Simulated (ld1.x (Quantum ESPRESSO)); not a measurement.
**Pseudopotential generation for tungsten: PAW, PBEsol**

Task: generate the file, and judge it by its errors in other configurations, its logarithmic derivatives, its ghosts and its cutoff.

Program: ld1.x (Quantum ESPRESSO) 7.5. Reference atom: PBEsol, scalar-relativistic, spherical and spin-unpolarised. All values are calculated.

## 1. The atom and the settings

The settings as typed:

- element: tungsten (W, Z = 74)
- type: PAW
- frozen core: [Kr] 4d10
- valence charge: 28
- reference configuration: 4f14 5s2 5p6 5d4 6s2 6p0
- partial waves: 5s (bound): rcut 1.35, rcutus 1.65 bohr; 6s (bound): rcut 1.35, rcutus 1.65 bohr; 5p (bound): rcut 1.65, rcutus 1.85 bohr; 6p (bound, empty): rcut 1.65, rcutus 1.85 bohr; 5d (bound): rcut 1.70, rcutus 2.10 bohr; 5d channel at 1.1 Ry: rcut 1.70, rcutus 2.10 bohr; 4f (bound): rcut 0.70, rcutus 0.90 bohr; 4f channel at -1.6 Ry: rcut 0.70, rcutus 0.90 bohr
- local potential: all-electron potential smoothed inside 0.75 bohr (lloc = -1)
- core correction: a·sin(br)/r model core inside 0.50 bohr
- augmentation charge: PSQ, radius 0.65 bohr

The outer shells as boxes (Hund's rule for the drawing; the calculation is spin-unpolarised):

```
[Kr] core
4d [↑↓][↑↓][↑↓][↑↓][↑↓]
4f [↑↓][↑↓][↑↓][↑↓][↑↓][↑↓][↑↓]
5s [↑↓]
5p [↑↓][↑↓][↑↓]
5d [↑ ][↑ ][↑ ][↑ ][  ]
6s [↑↓]
6p [  ][  ][  ]
```

The nodes and maxima of the atom's own shells, from an earlier all-electron run, set the scale for the radii.

All-electron outer shells of the reference configuration (PBEsol, scalar-relativistic, ld1.x):

```json
{"shell": "4p", "level (eV)": "-423.29", "outermost node (bohr)": "0.24", "outermost maximum (bohr)": "0.44"}
{"shell": "4d", "level (eV)": "-238.27", "outermost node (bohr)": "0.22", "outermost maximum (bohr)": "0.45"}
{"shell": "5s", "level (eV)": "-79.11", "outermost node (bohr)": "0.53", "outermost maximum (bohr)": "0.96"}
{"shell": "5p", "level (eV)": "-43.22", "outermost node (bohr)": "0.57", "outermost maximum (bohr)": "1.09"}
{"shell": "4f", "level (eV)": "-33.24", "outermost node (bohr)": "–", "outermost maximum (bohr)": "0.43"}
{"shell": "6s", "level (eV)": "-5.75", "outermost node (bohr)": "1.28", "outermost maximum (bohr)": "2.64"}
{"shell": "5d", "level (eV)": "-4.51", "outermost node (bohr)": "0.63", "outermost maximum (bohr)": "1.49"}
{"shell": "6p", "level (eV)": "-1.33", "outermost node (bohr)": "1.54", "outermost maximum (bohr)": "3.70"}
```

## 2. The generation run

W.in reads:

```
 &input
   title='W', zed=74., rel=1, dft='PBESOL', iswitch=3,
   config='[Xe] 4f14 5d4 6s2 6p0',
   nld=4, rlderiv=2.30, eminld=-8.0, emaxld=5.0, deld=0.04
 /
 &inputp
   pseudotype=3, lpaw=.true., tm=.true., lloc=-1, rcloc=0.75,
   nlcc=.true., rcore=0.50,
   which_augfun='PSQ', rmatch_augfun=0.65,
   file_pseudopw='W.UPF', file_wfcaegen='ae.wfc', file_wfcncgen='nc.wfc', file_beta='beta', file_chi='chi', file_wfcusgen='us.wfc'
 /
8
5S  1  0   2.00   0.00  1.35  1.65  0.0
6S  2  0   2.00   0.00  1.35  1.65  0.0
5P  2  1   6.00   0.00  1.65  1.85  0.0
6P  3  1   0.00   0.00  1.65  1.85  0.0
5D  3  2   4.00   0.00  1.70  2.10  0.0
5D  3  2   0.00   1.10  1.70  2.10  0.0
4F  4  3  14.00   0.00  0.70  0.90  0.0
4F  4  3   0.00  -1.60  0.70  0.90  0.0
 &test
   configts(1)='4f14 5s2 5p6 5d4 6s2 6p0'
 /
```

Run with:

```sh
$ ld1.x < W.in > W.out
```

Output in W.out (without the banner and most projector matrices):

```text
     Program LD1 v.7.5
     --------------------------- All-electron run ----------------------------

     W
     scalar relativistic calculation

     atomic number is 74.00
     dft =PBESOL   lsd =0 sic =0 latt =0  beta=0.20 tr2=1.0E-14
     Exchange-correlation= PBESOL
                           (   1   4  10   8   0   0   0)
     mesh =1273 r(mesh) =  99.08072 a.u. xmin = -7.00 dx = 0.01250
     1 Ry =  13.60569312 eV, c = 137.03599908

     n l     nl                  e(Ry)          e(Ha)          e(eV)
     1 0     1S 1( 2.00)     -5106.1401     -2553.0700    -69472.5750
     2 0     2S 1( 2.00)      -881.3270      -440.6635    -11991.0646
     2 1     2P 1( 6.00)      -770.7920      -385.3960    -10487.1593
     3 0     3S 1( 2.00)      -202.9587      -101.4793     -2761.3933
     3 1     3P 1( 6.00)      -170.2322       -85.1161     -2316.1277
     4 0     4S 1( 2.00)       -41.8458       -20.9229      -569.3409
     4 1     4P 1( 6.00)       -31.1112       -15.5556      -423.2890
     3 2     3D 1(10.00)      -132.5923       -66.2962     -1804.0105
     5 0     5S 1( 2.00)        -5.8143        -2.9071       -79.1074
     5 1     5P 1( 6.00)        -3.1767        -1.5883       -43.2212
     4 2     4D 1(10.00)       -17.5123        -8.7561      -238.2667
     4 3     4F 1(14.00)        -2.4430        -1.2215       -33.2382
     5 2     5D 1( 4.00)        -0.3316        -0.1658        -4.5117
     6 0     6S 1( 2.00)        -0.4223        -0.2112        -5.7458
     6 1     6P 1( 0.00)        -0.0979        -0.0489        -1.3315

     final scf error:  2.3E-15 reached in  33 iterations

     Etot =  -32275.537659 Ry,  -16137.768830 Ha, -439131.060773 eV

     Ekin =   35567.121355 Ry,   17783.560677 Ha,  483915.338422 eV
     Encl =  -79818.466412 Ry,  -39909.233206 Ha,-1085985.559547 eV
     Eh   =   12611.683664 Ry,    6305.841832 Ha,  171590.697692 eV
     Exc  =    -635.876266 Ry,    -317.938133 Ha,   -8651.537340 eV

     normalization and overlap integrals

     s(1S/1S) =  1.000000  <r> =   0.0183  <r2> =    0.0005  r(max) =   0.0115
     s(2S/2S) =  1.000000  <r> =   0.0776  <r2> =    0.0071  r(max) =   0.0653
     s(2P/2P) =  1.000000  <r> =   0.0694  <r2> =    0.0059  r(max) =   0.0541
     s(3S/3S) =  1.000000  <r> =   0.2011  <r2> =    0.0462  r(max) =   0.1842
     s(3P/3P) =  1.000000  <r> =   0.2014  <r2> =    0.0470  r(max) =   0.1842
     s(4S/4S) =  1.000000  <r> =   0.4496  <r2> =    0.2282  r(max) =   0.4204
     s(4P/4P) =  1.000000  <r> =   0.4781  <r2> =    0.2601  r(max) =   0.4419
     s(3D/3D) =  1.000000  <r> =   0.1824  <r2> =    0.0390  r(max) =   0.1490
     s(5S/5S) =  1.000000  <r> =   1.0667  <r2> =    1.2791  r(max) =   0.9593
     s(5P/5P) =  1.000000  <r> =   1.2493  <r2> =    1.7719  r(max) =   1.0870
     s(4D/4D) =  1.000000  <r> =   0.5115  <r2> =    0.3032  r(max) =   0.4531
     s(4F/4F) =  1.000000  <r> =   0.6078  <r2> =    0.4646  r(max) =   0.4310
     s(5D/5D) =  1.000000  <r> =   2.0716  <r2> =    5.2601  r(max) =   1.4858
     s(6S/6S) =  1.000000  <r> =   3.1621  <r2> =   11.4190  r(max) =   2.6404
     s(6P/6P) =  1.000000  <r> =   4.7859  <r2> =   27.0086  r(max) =   3.7004

     ------------------------ End of All-electron run ------------------------

     --------------------- Generating PAW atomic setup --------------------

      Generating local potential from pseudized AE potential:
      Matching radius rcloc =   0.7500

      Local pseudo, rcloc= 0.756 Estimated cut-off energy=    43.16 Ry

      Computing core charge for nlcc:

       r > 0.50 : true rho core
       r < 0.50 : rho core = a sin(br)/r    a= 126.77  b=   4.73

      Integrated core pseudo-charge :  21.73
      Wfc-us  5S rcutus= 1.642  Estimated cut-off energy=    20.30 Ry
      Wfc-us  6S rcutus= 1.642  Estimated cut-off energy=    40.38 Ry
      Wfc-us  5P rcutus= 1.861  Estimated cut-off energy=    24.46 Ry
      Wfc-us  6P rcutus= 1.861  Estimated cut-off energy=    44.31 Ry
      Wfc-us  5D rcutus= 2.108  Estimated cut-off energy=    25.78 Ry
      Wfc-us  5D rcutus= 2.108  Estimated cut-off energy=    35.43 Ry
      Wfc-us  4F rcutus= 0.901  Estimated cut-off energy=   196.19 Ry
      Wfc-us  4F rcutus= 0.901  Estimated cut-off energy=   204.48 Ry

     Required augmentation: PSQ   radius:    0.650000

     Q pseudized with Bessel functions
     Expected ecutrho=    1309.1171 due to l1=  3   l2=  3

     Estimated PAW energy =-1299.588519 Ryd

     The PAW screened D coefficients
    38.21274    16.92322     0.00000     0.00000     0.00000     0.00000
     0.00000     0.00000
    16.92322     7.50440     0.00000     0.00000     0.00000     0.00000
     0.00000     0.00000
     0.00000     0.00000     5.26538     2.75796     0.00000     0.00000
     0.00000     0.00000
     0.00000     0.00000     2.75796     1.19606     0.00000     0.00000
     0.00000     0.00000
     0.00000     0.00000     0.00000     0.00000     0.47398     0.49726
     0.00000     0.00000
     0.00000     0.00000     0.00000     0.00000     0.49726     0.49678
     0.00000     0.00000
     0.00000     0.00000     0.00000     0.00000     0.00000     0.00000
    -5.01828    -2.66847
     0.00000     0.00000     0.00000     0.00000     0.00000     0.00000
    -2.66847    -1.41239

     The PAW descreened D coefficients (US)
     9.42436     2.28052     0.00000     0.00000     0.00000     0.00000
     0.00000     0.00000
     2.28052     0.30154     0.00000     0.00000     0.00000     0.00000
     0.00000     0.00000
     0.00000     0.00000     7.20455     1.06938     0.00000     0.00000
     0.00000     0.00000
     0.00000     0.00000     1.06938    -0.12512     0.00000     0.00000
     0.00000     0.00000
     0.00000     0.00000     0.00000     0.00000    11.83857    26.13793
     0.00000     0.00000
     0.00000     0.00000     0.00000     0.00000    26.13793     2.09012
     0.00000     0.00000
     0.00000     0.00000     0.00000     0.00000     0.00000     0.00000
    28.57352    16.40450
     0.00000     0.00000     0.00000     0.00000     0.00000     0.00000
    16.40450     9.41399

     ------------------- End of pseudopotential generation -------------------

     [... the all-electron block is printed once more ...]


     Computing logarithmic derivative in   2.28692
     Computing logarithmic derivative in   2.28692
     Computing the partial wave expansion
     R is outside the sphere for l=    0 j= 0.00
     R is outside the sphere for l=    0 j= 0.00
     R is outside the sphere for l=    1 j= 0.00
     R is outside the sphere for l=    1 j= 0.00
     R is outside the sphere for l=    2 j= 0.00
     R is outside the sphere for l=    2 j= 0.00
     R is outside the sphere for l=    3 j= 0.00
     R is outside the sphere for l=    3 j= 0.00

     ---------------------- Testing the pseudopotential ----------------------

     W
     scalar relativistic calculation

     atomic number is 74.00   valence charge is 28.00
     dft = SLA  PW   PSX  PSC   lsd =0 sic =0 latt =0  beta=0.20 tr2=1.0E-14
     mesh =1273 r(mesh) =  99.08072 xmin = -7.00 dx = 0.01250

     n l     nl             e AE (Ry)        e PS (Ry)    De AE-PS (Ry)
     4 3     4F   1(14.00)       -2.44296       -2.44266       -0.00030
     1 0     5S   1( 2.00)       -5.81428       -5.81453        0.00025
     2 1     5P   1( 6.00)       -3.17670       -3.17696        0.00027
     3 2     5D   1( 4.00)       -0.33160       -0.33164        0.00004
     2 0     6S   1( 2.00)       -0.42231       -0.42233        0.00003
     3 1     6P   1( 0.00)       -0.09787       -0.09788        0.00001

     eps = 4.5E-15  iter = 20

     Etot =  -32275.537659 Ry,  -16137.768830 Ha, -439131.060773 eV
     Etotps = -1299.588687 Ry,    -649.794343 Ha,  -17681.804860 eV

     Ekin =    1282.543237 Ry,     641.271619 Ha,   17449.889704 eV
     Encl =   -2643.461935 Ry,   -1321.730968 Ha,  -35966.131871 eV
     Ehrt =     697.208687 Ry,     348.604343 Ha,    9486.007433 eV
     Ecxc =    -635.878676 Ry,    -317.939338 Ha,   -8651.570126 eV
     (Ecc =     -85.889746 Ry,     -42.944873 Ha,   -1168.589529 eV)

     ---------------------- End of pseudopotential test ----------------------
```

Wall time 3.1 s (1 thread of Neoverse-V1, shared host). This counts the later configuration tests of the new file too.

Partial waves on a coarse radial grid (AE all-electron, PS pseudo):

```csv
r (bohr),6s AE,6s PS
0.105,-0.0612,-0.1636
0.210,-0.0374,-0.3120
0.315,0.1699,-0.4319
0.420,0.1461,-0.5138
0.525,-0.0126,-0.5530
0.630,-0.1714,-0.5497
0.735,-0.2705,-0.5082
0.840,-0.3007,-0.4362
0.945,-0.2743,-0.3431
1.050,-0.2084,-0.2377
1.155,-0.1193,-0.1281
1.260,-0.0195,-0.0199
1.365,0.0819,0.0834
1.470,0.1789,0.1797
1.575,0.2680,0.2680
1.680,0.3471,0.3471
1.785,0.4156,0.4156
1.890,0.4734,0.4734
1.995,0.5209,0.5209
2.100,0.5590,0.5590
2.205,0.5885,0.5885
2.310,0.6102,0.6102
2.415,0.6251,0.6251
2.520,0.6340,0.6340
2.625,0.6375,0.6375
2.730,0.6366,0.6366
```

[end of part 1 of 2]
